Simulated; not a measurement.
Predict the output of the script below (the Python package of the program (0.2.0)).

`ip.py`:
```python
"""Vertical ionisation energy of CH3F2Ge."""

import dft as az


def energy(molecule, charge=0, unpaired=0):
    calc = (
        molecule.calculation()
        .basis(gaussian="def2-SVPD")
        .functional("pbe")
    )
    if charge:
        calc = calc.charge(charge)
    if unpaired:
        calc = calc.spin("collinear", total=unpaired)
    report = calc.run().report
    if report["published_state_doubts"]:
        print("  doubts:", report["published_state_doubts"])
    return report["free_energy_ev"]

GEOMETRY = """
C    -0.24320    0.75000   -0.19740
Ge   -0.06630   -0.96370    0.59390
F     1.50070   -1.06590    1.30520
F    -0.15330   -2.18490   -0.64630
H    -1.29760    0.85560   -0.68530
H    -0.18710    1.59150    0.57060
H     0.50790    0.94930   -0.98650
"""

molecule = az.Crystal.molecule()
for line in GEOMETRY.strip().splitlines():
    symbol, *xyz = line.split()
    molecule = molecule.atom(symbol, [float(v) for v in xyz])

# total-energy differences at one geometry
parent = energy(molecule, 0, 1)
cation = energy(molecule, 1, 0)
print(f"E(N)   = {parent:.5f} eV")
print(f"E(N-1) = {cation:.5f} eV  (0 unpaired)")
print(f"vertical ionisation energy {cation - parent:.3f} eV")
other = energy(molecule, 1, 2)
print(f"to the state with 2 unpaired electrons: {other - parent:.3f} eV")
```

```console
$ python ip.py
E(N)   = -63012.24323 eV
E(N-1) = -63003.15515 eV  (0 unpaired)
vertical ionisation energy 9.088 eV
to the state with 2 unpaired electrons: 12.297 eV
```

What to keep in mind:
- Total energies depend on the basis set; only differences at equal settings carry meaning.
- The geometry is a force-field or estimated start, not a minimum of this method, and the basis set is short of its limit. All parts are taken at fixed geometry, without zero-point energy. At an unrelaxed start these energies can be a whole eV from those at the minimum, and a small affinity can change sign.
- Only the spin states typed were run; another state of an ion can lie lower, by up to an eV or two.
- It ran for 22 s on 1 thread of Arm Neoverse V1, with other jobs on the host, peak memory 0.3 GiB.
